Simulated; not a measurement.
**PtI3: a trial structure relaxed**

Aim: relax PtI3 from this start, AlF3 type (R-3c, No. 167), and see where it ends.

Method: DFT PBE, scalar-relativistic, plane waves, PAW.

1 further run of the same task is left out (it didn't finish).

### Step 1. The structure to begin with

It takes space group R-3c (No. 167, trigonal). The conventional cell has a = 7.389 Å, b = 7.389 Å, c = 18.653 Å, α = 90.00°, β = 90.00°, γ = 120.00°. Pt (site symmetry -3) is surrounded by 6 I at 2.69 Å. Around I (site symmetry 2) lie 2 Pt at 2.69 Å.

As a file:

```cif
data_structure
_symmetry_space_group_name_H-M 'P 1'
_symmetry_Int_Tables_number 1
_cell_length_a 7.5404
_cell_length_b 7.5404
_cell_length_c 7.5404
_cell_angle_alpha 58.677
_cell_angle_beta 58.677
_cell_angle_gamma 58.677
_cell_volume 294.00
loop_
_atom_site_label
_atom_site_type_symbol
_atom_site_fract_x
_atom_site_fract_y
_atom_site_fract_z
_atom_site_occupancy
Pt1 Pt 0.50000 0.50000 0.50000 1
Pt2 Pt 0.00000 0.00000 0.00000 1
I1 I 0.17750 0.32250 0.75000 1
I2 I 0.75000 0.17750 0.32250 1
I3 I 0.32250 0.75000 0.17750 1
I4 I 0.82250 0.67750 0.25000 1
I5 I 0.25000 0.82250 0.67750 1
I6 I 0.67750 0.25000 0.82250 1
```

### Step 2. Probe: one point at the start

input.yaml reads:

```yaml
crystal:
  lattice:
    - [3.6945888181, 2.1330718486, 6.217563783]
    - [-3.6945888181, 2.1330718486, 6.217563783]
    - [0.0, -4.2661436973, 6.217563783]
  atoms:
    - { symbol: Pt, position: [0.5, 0.5, 0.5] }
    - { symbol: Pt, position: [0.0, 0.0, 0.0] }
    - { symbol: I, position: [0.1775, 0.3225, 0.75] }
    - { symbol: I, position: [0.75, 0.1775, 0.3225] }
    - { symbol: I, position: [0.3225, 0.75, 0.1775] }
    - { symbol: I, position: [0.8225, 0.6775, 0.25] }
    - { symbol: I, position: [0.25, 0.8225, 0.6775] }
    - { symbol: I, position: [0.6775, 0.25, 0.8225] }
basis:
  ecutwfc: 420
kpoints:
  mp_grid: { grid: [3, 3, 3] }
hamiltonian:
  xc: pbe
scf:
  occupations: { method: gaussian, width: 0.1 }
  lower_state_search: "off"
output:
  forces: true
  stress: true
  eigenvalues: true
```

Started as:

```
$ dft run input.yaml --threads 1 --pin off --max-ram 2560MiB --backend cpu --events-out ev --progress --plain --runs-dir out
```

Standard output, shortened:

```text
[...]
SCF converged after 7 iterations
Free energy (F): -70122.815846 eV
[...]
E sigma→0 (E₀):  -70122.798181 eV
Entropy (-TS):   -0.035330 eV (-4.416 meV/atom)
Fermi energy:    6.571647 eV
[...]
--- Forces (eV/Å), atoms counted from 1 ---
  atom   1  Pt     0.00000000     0.00000000     0.00000000
  atom   2  Pt    -0.00000000     0.00000000    -0.00000000
  atom   3  I     -0.57092487     0.00000000    -0.00000000
  atom   4  I      0.28546244    -0.49443544    -0.00000000
  atom   5  I      0.28546244     0.49443544     0.00000000
  atom   6  I      0.57092487     0.00000000     0.00000000
  atom   7  I     -0.28546244     0.49443544     0.00000000
  atom   8  I     -0.28546244    -0.49443544    -0.00000000
[...]
--- Stress (GPa, compression-positive) ---
        3.804082       0.000000       0.000000
        0.000000       3.804082       0.000000
        0.000000       0.000000       3.174131
  P = ⅓ Tr σ = 3.5941 GPa (35.941 kbar)
--- Band table (eV; the first three rows and the last of 6) ---
[...]
```

Run time: 9.2 s. Hardware: 1 thread of Intel Xeon Platinum 8375C at 2.90GHz (Ice Lake), shared host; peak memory 0.64 GiB.

The probe gives pressure 3.6 GPa, largest force 0.57 eV/Å, gap on this mesh none (metal). Stress or forces are large, so a loose relaxation on a coarse mesh comes first.

(Continued in part 2 of 3.)
